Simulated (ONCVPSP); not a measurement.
# Pseudopotential generation for Lu: ONCV, LDA (Perdew-Wang 92)

Do these settings give a usable potential? It is generated, then checked for transferability, scattering, ghosts and hardness.

Method: ONCVPSP 4.0.1.1 (patched build), LDA (Perdew-Wang 92), scalar-relativistic.

## Step 1: The atom and the settings

The settings as typed:

* element: lutetium (Lu, Z = 71)
* type: optimised norm-conserving Vanderbilt (ONCV)
* frozen core: [Xe]
* valence charge: 17
* reference configuration: 4f14 5d1 6s2
* partial waves: 6s: rc 3.10 bohr, ncon 3, nbas 6, qcut 2.2 1/bohr, 2 projectors, debl 3.4 Ha; p scattering state at 0.42 Ha: rc 2.60 bohr, ncon 4, nbas 9, qcut 3.1 1/bohr, 1 projector; 5d: rc 2.15 bohr, ncon 5, nbas 8, qcut 5 1/bohr, 2 projectors, debl 1.1 Ha; 4f: rc 0.70 bohr, ncon 3, nbas 8, qcut 20.6 1/bohr, 2 projectors, debl 1.2 Ha
* local potential: polynomial inside 0.45 bohr (lpopt 5, dvloc0 2 Ha)
* core correction: Teter function, fcfact 4.25, rcfact 1.35

The nodes and maxima of the atom's own shells, from an earlier all-electron run, set the scale for the radii.

All-electron outer shells of the reference configuration (LDA (PZ), scalar-relativistic, ld1.x):

```json
{"shell": "5p", "level (eV)": "-31.78", "outermost node (bohr)": "0.61", "outermost maximum (bohr)": "1.19"}
{"shell": "4f", "level (eV)": "-9.81", "outermost node (bohr)": "–", "outermost maximum (bohr)": "0.47"}
{"shell": "6s", "level (eV)": "-4.81", "outermost node (bohr)": "1.41", "outermost maximum (bohr)": "3.00"}
{"shell": "5d", "level (eV)": "-1.92", "outermost node (bohr)": "0.68", "outermost maximum (bohr)": "1.84"}
{"shell": "6p", "level (eV)": "-1.40", "outermost node (bohr)": "1.73", "outermost maximum (bohr)": "4.32"}
```

## Step 2: Generating the potential

The input, Lu.dat:

```
# ATOM AND REFERENCE CONFIGURATION
# atsym  z   nc   nv     iexc    psfile
  Lu 71.00   11    3  -001012      upf
#
#   n    l    f
    1    0    2.00
    2    0    2.00
    2    1    6.00
    3    0    2.00
    3    1    6.00
    3    2   10.00
    4    0    2.00
    4    1    6.00
    4    2   10.00
    5    0    2.00
    5    1    6.00
    4    3   14.00
    5    2    1.00
    6    0    2.00
#
# PSEUDOPOTENTIAL AND OPTIMIZATION
# lmax
    3
#
#   l,   rc,      ep,       ncon, nbas, qcut
    0    3.10    0.00    3    6    2.20
    1    2.60    0.42    4    9    3.10
    2    2.15    0.00    5    8    5.00
    3    0.70    0.00    3    8   20.60
#
# LOCAL POTENTIAL
# lloc, lpopt,  rc(5),   dvloc0
    4    5    0.45    2.00
#
# VANDERBILT-KLEINMAN-BYLANDER PROJECTORs
# l, nproj, debl
    0    2    3.40
    1    1    2.30
    2    2    1.10
    3    2    1.20
#
# MODEL CORE CHARGE
# icmod, fcfact, rcfact
    3    4.25    1.35
#
# LOG DERIVATIVE ANALYSIS
# epsh1, epsh2, depsh
   -2.00    5.00    0.02
#
# OUTPUT GRID
# rlmax, drl
    6.00    0.01
#
# TEST CONFIGURATIONS
# ncnf
    4
# nvcnf
#   n    l    f
    3
    4    3   14.00
    5    2    1.00
    6    0    1.00
#
    3
    4    3   14.00
    5    2    1.00
    6    0    0.00
#
    3
    4    3   14.00
    5    2    0.00
    6    0    0.00
#
    4
    4    3   14.00
    5    2    1.00
    6    0    0.00
    6    1    1.00
#
```

Command:

```console
$ oncvpsp.x < Lu.dat > Lu.out
```

Output in Lu.out (without the consistency checks and plot data):

```text
ONCVPSP  (Optimized Norm-Conservinng Vanderbilt PSeudopotential)
scalar-relativistic version 4.0.1.1, modified

#   n    l    f        energy (Ha)
    1    0    2.00    -2.3222440E+03
    2    0    2.00    -3.9534229E+02
    2    1    6.00    -3.4792501E+02
    3    0    2.00    -8.9572472E+01
    3    1    6.00    -7.5345648E+01
    3    2   10.00    -5.8237696E+01
    4    0    2.00    -1.7807211E+01
    4    1    6.00    -1.3136714E+01
    4    2   10.00    -7.0452160E+00
    5    0    2.00    -2.2489255E+00
    5    1    6.00    -1.1681500E+00
    4    3   14.00    -3.6053176E-01
    5    2    1.00    -7.0436066E-02
    6    0    2.00    -1.7645374E-01

Reference configufation results
  iterations    35
  all-electron total energy (Ha)   -1.45545224D+04

Begin loop to  construct optimized pseudo wave functions
and semi-local pseudopoentials for all angular momenta

   Wellstate for l =  0  n =  9
     eigenvalue =   3.2235
     asymptotic potential =   3.7235
     half-point radius =  4.8572

Calculating optimized projector #   1

 for l=   0

    Fraction of norm inside rc  0.391231
    Optimizing pswf for qcut=   2.19 a_B^-1,  ecut=   2.41 Ha
    Residual kinetic energy error=  5.49D-04 Ha

    Energy error per electron        Cutoff
         Ha          eV             Ha
         0.01000     0.27211        1.28
         0.00100     0.02721        2.31
         0.00010     0.00272        7.14
         0.00001     0.00027       13.12

Calculating optimized projector #   2

 for l=   0

    Fraction of norm inside rc  0.211003
    Optimizing pswf for qcut=   2.19 a_B^-1,  ecut=   2.41 Ha
    Residual kinetic energy error=  3.30D-01 Ha

    Energy error per electron        Cutoff
         Ha          eV             Ha
         0.01000     0.27211       12.34
         0.00100     0.02721       19.45
         0.00010     0.00272       40.71
         0.00001     0.00027       87.58

   Wellstate for l =  1  n =  7
     eigenvalue =   0.4200
     asymptotic potential =   0.9200
     half-point radius =  7.3139

Calculating optimized projector #   1

 for l=   1

    Fraction of norm inside rc  0.125214
    Optimizing pswf for qcut=   3.11 a_B^-1,  ecut=   4.83 Ha
    Residual kinetic energy error=  1.43D-03 Ha

    Energy error per electron        Cutoff
         Ha          eV             Ha
         0.01000     0.27211        1.51
         0.00100     0.02721        8.10
         0.00010     0.00272       37.73
         0.00001     0.00027       45.71

   Wellstate for l =  2  n =  6
     eigenvalue =   1.0296
     asymptotic potential =   1.5296
     half-point radius =  3.5836

Calculating optimized projector #   1

 for l=   2

    Fraction of norm inside rc  0.379239
    Optimizing pswf for qcut=   5.00 a_B^-1,  ecut=  12.51 Ha
    Residual kinetic energy error=  1.67D-04 Ha

    Energy error per electron        Cutoff
         Ha          eV             Ha
         0.01000     0.27211        7.52
         0.00100     0.02721       10.49
         0.00010     0.00272       13.77
         0.00001     0.00027       34.73

Calculating optimized projector #   2

 for l=   2

    Fraction of norm inside rc  0.250115
    Optimizing pswf for qcut=   5.00 a_B^-1,  ecut=  12.51 Ha
    Residual kinetic energy error=  6.70D-04 Ha

    Energy error per electron        Cutoff
         Ha          eV             Ha
         0.01000     0.27211        9.24
         0.00100     0.02721       12.04
         0.00010     0.00272       14.80
         0.00001     0.00027       24.07

   Wellstate for l =  3  n =  5
     eigenvalue =   0.8395
     asymptotic potential =   1.3395
     half-point radius =  4.1643

Calculating optimized projector #   1

 for l=   3

    Fraction of norm inside rc  0.588336
    Optimizing pswf for qcut=  20.59 a_B^-1,  ecut= 212.00 Ha
    Residual kinetic energy error=  3.60D-04 Ha

    Energy error per electron        Cutoff
         Ha          eV             Ha
         0.01000     0.27211      177.79
         0.00100     0.02721      199.87
         0.00010     0.00272      545.66

Calculating optimized projector #   2

 for l=   3

    Fraction of norm inside rc  0.022280
    Optimizing pswf for qcut=  20.59 a_B^-1,  ecut= 212.00 Ha
    Residual kinetic energy error=  1.84D-05 Ha

    Energy error per electron        Cutoff
         Ha          eV             Ha
         0.01000     0.27211      139.31
         0.00100     0.02721      171.55
         0.00010     0.00272      195.70
         0.00001     0.00027      243.07

Construct Vanderbilt / Kleinmman-Bylander projectors

B matrix Hermiticity error, ll=   0
   1   2    1.0464E-04

  Orthonormal projector coefficients  3.4384E+01  1.7096E+00

B matrix Hermiticity error, ll=   2
   1   2    8.8438E-05

  Orthonormal projector coefficients  1.3393E+01  7.9575E-01

B matrix Hermiticity error, ll=   3
   1   2    2.2156E-04

  Orthonormal projector coefficients -2.2350E+01 -1.3461E+01

Model core correction analysis
  based on d2Exc/dn_idn_j

d2excae - all-electron derivatives

   -2.077374D-02   -2.472026D-03   -1.061760D-03
   -2.471969D-03   -1.649625D-02   -1.673060D-02
   -1.061695D-03   -1.672647D-02   -2.371730D-02

d2excps - pseudofunction derivatives with no core correction

   -4.592135D-02   -4.751803D-03   -1.178456D-03
   -4.751330D-03   -2.450894D-02   -2.087052D-02
   -1.178320D-03   -2.086701D-02   -2.638004D-02

rms 2nd derivative error    9.118960E-03

rmatch, rhocmatch    2.2399    0.2180

Teter function model core charge with specified parameters

d2excps - pseudofunction derivatives with core correction

   -4.508045D-02   -3.971959D-03   -9.324450D-04
   -3.971837D-03   -1.947110D-02   -1.767372D-02
   -9.323861D-04   -1.767010D-02   -2.354421D-02

rms 2nd derivative error    8.205748E-03

Pseudoatom total energy -141.682768

Diagnostic tests using Vanderbilt-Kleinman-Bylander pseudopotentials
  1 or more projectors used as specified by nproj input data

   l    rcore       rmatch      e in        delta e   norm test  slope test

   0   3.1126032   3.2071086  -0.1764537   0.0000118   1.0000330   1.0005840
   0   3.1126032   3.2071086   3.2235463   0.0003399   1.0002162   1.0002162

   1   2.6012634   2.6802434   0.4200000   0.0000045   1.0000033   1.0000033

   2   2.1609610   2.2265725  -0.0704361   0.0000018   1.0000365   1.0000521
   2   2.1609610   2.2265725   1.0295639   0.0000052   1.0001945   1.0001945

   3   0.7018213   0.7231301  -0.3605318  -0.0001157   1.0004423   0.9999313
   3   0.7018213   0.7231301   0.8394682  -0.0005182   1.0008209   1.0008209

 Testing for bound ghosts
   n   l    E NL Schr. Eq   E Basis Diag.   E Cutoff

       0                      -61.241760     12.91  WARNING - GHOST(-)
       0                      -10.326622     12.91  WARNING - GHOST(-)
   1   0       -0.176442       -0.175494     12.91

       1                      -42.653675     44.35  WARNING - GHOST(-)
       1                       -6.218303     44.35  WARNING - GHOST(-)
       1                       -0.028948     44.35  WARNING - GHOST(-)

       2                       -6.438688     73.57  WARNING - GHOST(-)
   3   2       -0.070434       -0.060147     73.57

   4   3       -0.360647       -0.320070    788.11

 Testing for highly-localized positive-energy ghosts
       l    <radius>/rc     E Basis Diag.   E Cutoff

       0        0.528088        2.722811     12.91  WARNING - GHOST(+)

Test configuration 0

   n   l     f        eae           eps        diff
   1   0  2.0000-2322.24401022
   2   0  2.0000 -395.34228848
   2   1  6.0000 -347.92501309
   3   0  2.0000  -89.57247164
   3   1  6.0000  -75.34564769
   3   2 10.0000  -58.23769575
   4   0  2.0000  -17.80721084
   4   1  6.0000  -13.13671423
   4   2 10.0000   -7.04521596
   5   0  2.0000   -2.24892546
   5   1  6.0000   -1.16815000
   4   3 14.0000   -0.36053176   -0.36064745   -1.16D-04
   5   2  1.0000   -0.07043607   -0.07043430    1.77D-06
   6   0  2.0000   -0.17645374   -0.17644192    1.18D-05

    Total energies and differences
      AE_ref= -1.45545224D+04  AE_tst= -1.45545224D+04  dif=  0.00D+00
      PS_ref= -1.41682768D+02  PS_tst= -1.41682768D+02  dif= -5.12D-13
      PSP excitation error=  5.12D-13

Test configuration 1

   n   l     f        eae           eps        diff
   1   0  2.0000-2322.49614261
   2   0  2.0000 -395.59307610
   2   1  6.0000 -348.17588186
   3   0  2.0000  -89.82281285
   3   1  6.0000  -75.59599748
   3   2 10.0000  -58.48803200
   4   0  2.0000  -18.05772098
   4   1  6.0000  -13.38727143
   4   2 10.0000   -7.29579074
   5   0  2.0000   -2.49978244
   5   1  6.0000   -1.41861509
   4   3 14.0000   -0.61103807   -0.60899577    2.04D-03
   5   2  1.0000   -0.29946082   -0.29991778   -4.57D-04
   6   0  1.0000   -0.38539707   -0.38619536   -7.98D-04

    Total energies and differences
      AE_ref= -1.45545224D+04  AE_tst= -1.45542440D+04  dif=  2.78D-01
      PS_ref= -1.41682768D+02  PS_tst= -1.41404041D+02  dif=  2.79D-01
      PSP excitation error= -3.44D-04

Test configuration 2

   n   l     f        eae           eps        diff
   1   0  2.0000-2322.79349022
   2   0  2.0000 -395.88840786
   2   1  6.0000 -348.47135001
   3   0  2.0000  -90.11703373
   3   1  6.0000  -75.89023649
   3   2 10.0000  -58.78231465
   4   0  2.0000  -18.35232717
   4   1  6.0000  -13.68200396
   4   2 10.0000   -7.59062942
   5   0  2.0000   -2.79517797
   5   1  6.0000   -1.71226455
   4   3 14.0000   -0.90571915   -0.90444249    1.28D-03
   5   2  1.0000   -0.56362515   -0.56727903   -3.65D-03

    Total energies and differences
      AE_ref= -1.45545224D+04  AE_tst= -1.45537455D+04  dif=  7.77D-01
      PS_ref= -1.41682768D+02  PS_tst= -1.40903007D+02  dif=  7.80D-01
      PSP excitation error= -2.85D-03

Test configuration 3

psatom: WARNING lschvkbb convergence error n,l,iter=   3   2   3
ea(ii),et,emin,emax -7.043430E-02 -7.747773E-02 -7.747773E-02 -7.747773E-02
run_config: WARNING for fully non-local PS atom, stg. 1
 WARNING no output for configuration 4

Test configuration 4

psatom: WARNING lschvkbb convergence error n,l,iter=   2   1   2
ea(ii),et,emin,emax -4.190372E-01 -4.609409E-01 -4.609409E-01 -4.609409E-01
run_config: WARNING for fully non-local PS atom, stg. 2
 WARNING no output for configuration 5
```

It took 4.4 s on 1 thread of Intel Xeon 6975P-C, shared host.

Partial waves on a coarse radial grid (AE all-electron, PS pseudo):

```tsv
r (bohr)	4f AE	4f PS	6s AE	6s PS
0.155	0.3634	0.1161	-0.1144	0.0078
0.310	1.0032	0.8684	0.1254	0.0173
0.465	1.1913	1.3249	0.1125	0.0305
0.620	1.1038	1.1210	-0.0885	0.0485
0.775	0.9384	0.9379	-0.2345	0.0718
0.930	0.7725	0.7721	-0.2723	0.1007
1.085	0.6288	0.6284	-0.2256	0.1348
1.240	0.5105	0.5102	-0.1302	0.1736
1.395	0.4152	0.4150	-0.0143	0.2164
1.550	0.3389	0.3387	0.1039	0.2623
1.705	0.2778	0.2777	0.2138	0.3104
1.860	0.2288	0.2286	0.3101	0.3596
2.015	0.1893	0.1891	0.3908	0.4084
2.170	0.1573	0.1572	0.4558	0.4552
2.325	0.1312	0.1311	0.5062	0.4979
2.480	0.1099	0.1098	0.5433	0.5344
2.635	0.0924	0.0923	0.5688	0.5628
2.790	0.0780	0.0779	0.5843	0.5818
2.945	0.0660	0.0659	0.5914	0.5909
3.100	0.0560	0.0559	0.5914	0.5914
3.255	0.0476	0.0476	0.5856	0.5856
3.410	0.0406	0.0406	0.5752	0.5751
3.565	0.0347	0.0347	0.5609	0.5609
3.720	0.0297	0.0297	0.5437	0.5437
3.875	0.0254	0.0254	0.5242	0.5242
4.030	0.0218	0.0218	0.5032	0.5032
```

Densities times 4π (e/bohr³); a dash where the program caps the true core:

```tsv
r (bohr)	pseudo valence	true core	model core
0.155	7.862	–	0.9186
0.465	113.7	220.6	0.8595
0.775	20.61	25.85	0.7517
1.085	4.873	7.918	0.6134
1.395	1.441	3.45	0.4658
1.705	0.5603	1.323	0.3277
2.015	0.2933	0.4708	0.2124
2.325	0.1969	0.1626	0.1257
2.635	0.15	0.05573	0.06718
2.945	0.1161	0.01913	0.03183
3.255	0.08748	0.006597	0.01299
3.565	0.06456	0.002288	0.004348
3.875	0.04682	0.0007978	0.001076
```

## Step 3: Transferability, from the output's test configurations

2 tests gave no usable energy difference (4f14 5d0 6s0; 4f14 5d1 6s0 6p1).

The tests as a table, with energies relative to 4f14 5d1 6s2.

```csv
valence configuration,charge,ΔE all-electron (eV),error AE − PS (meV)
4f14 5d1 6s1,+1,7.575,-9.4
4f14 5d1 6s0,+2,21.141,-78
```

## Step 4: Does it scatter like the atom?

Taken from the files of the generation run. The phase is arctan(r·R′/R) of the radial function R, unwrapped, with energies in Ha. A pole is an energy at which the radial function vanishes at the test radius. The pseudo phase is shifted by a multiple of π to meet the all-electron one at the reference energy. Levels narrower than the energy grid can be missing from the poles. The last column is the largest difference on the grid between −0.5 and +0.5 Ha.

| channel | radius (bohr) | reference (Ha) | poles AE | poles PS | window around the reference with phases within 0.05 rad (Ha) | largest difference near zero (rad) |
| --- | --- | --- | --- | --- | --- | --- |
| s | 3.15 | -0.18 | 0.60, 3.77 | 0.54, 2.62, 3.82 | below 0.9 | 0.012 |
| p | 2.63 | 0.42 | -1.08, 2.28 | 1.05, 3.45 | 0.2 to 0.6 | 0.122 |
| d | 2.19 | -0.07 | 0.90 | 0.90 | the whole range | 0.000 |
| f | 0.71 | -0.36 | 4.98 | 4.98 | the whole range | 0.000 |

Phases (rad) along the scan:

```tsv
E (Ha)	p AE	p PS	f AE	f PS
-1.98	1.273	-1.810	-0.605	-0.605
-1.62	1.160	-1.840	-0.729	-0.730
-1.26	-0.534	-1.881	-0.839	-0.840
-0.90	-1.742	-1.943	-0.936	-0.936
-0.54	-1.914	-2.046	-1.019	-1.019
-0.18	-2.144	-2.257	-1.092	-1.092
0.18	-2.757	-2.818	-1.155	-1.155
0.54	-3.875	-3.892	-1.210	-1.210
0.90	-4.345	-4.500	-1.258	-1.258
1.26	-4.520	-5.394	-1.301	-1.301
1.62	-4.612	-7.401	-1.339	-1.340
1.98	-4.672	-7.629	-1.374	-1.374
2.34	-4.720	-7.720	-1.405	-1.405
2.70	-4.764	-7.775	-1.433	-1.433
3.06	-4.813	-7.816	-1.459	-1.459
3.42	-4.880	-7.851	-1.483	-1.483
3.78	-4.999	-7.884	-1.506	-1.506
4.14	-5.336	-7.920	-1.526	-1.526
4.50	-6.691	-7.965	-1.546	-1.546
4.86	-7.442	-8.034	-1.565	-1.565
```

## Step 5: Plane-wave cutoff and ghosts

Read off the output, the cutoffs (Ha) at which the residual kinetic energy of the hardest occupied pseudo-wave falls to 1 and 0.1 mHa per electron: 200 Ha and 546 Ha.

The program's own ghost test: GHOST(-) flagged for s at -1666.5 eV, s at -281.0 eV, p at -1160.7 eV, p at -169.2 eV, d at -175.2 eV (a further GHOST(-) flag falls on a real empty level of the atom); GHOST(+) flagged for s at 74.1 eV.

Cutoff (Ha) at which the first wave of each channel reaches a given error (Ha per electron):

```tsv
error	s	p	d	f
1.0e-02	1.3	1.5	7.5	177.8
3.2e-03	1.7	2.5	9.0	189.6
1.0e-03	2.3	8.1	10.5	199.9
3.2e-04	3.1	27.5	11.8	217.3
1.0e-04	7.1	37.7	13.8	545.7
3.2e-05	9.2	41.3	20.6	776.0
```

## Step 6: Results

```
                                                quantity                                                                            value
  cutoffs for 1 and 0.1 mHa per electron, occupied waves                                                                200 Ha and 546 Ha
                                            bound ghosts  s at -1666.47 eV, s at -281.00 eV, p at -1160.67 eV, p at -169.21 eV and 1 more
                                          GHOST(+) flags                                                                       s at 74 eV
                            largest test error (AE − PS)                                     -78 meV, for 4f14 5d1 6s0 (2 tests unsolved)
largest phase difference near zero energy, channels read                                                                        0.122 rad
 rms error of d²Exc/dn², without and with the model core                                                                9.12 and 8.21 mHa
```

What this shows: A bound ghost (s, p, d) makes it unfit for use: electrons can fall into a state that the atom doesn't have. The worst unpolarised test, 4f14 5d1 6s0, is off by 78 meV on 21.1 eV; by total energies transferability rates as fair where solved. Of the tests 2 gave no usable energy difference, which is a warning in itself. The potential is very hard: the looser tolerance needs 200 Ha. The tighter tolerance needs 546 Ha, and converged work needs a cutoff nearer that. At the looser tolerance the 4f wave is the slowest; 5d needs 10 Ha. Near zero energy the largest phase difference among the channels read is 0.12 rad, in the p channel. The program also flags highly localised states, GHOST(+) (s).
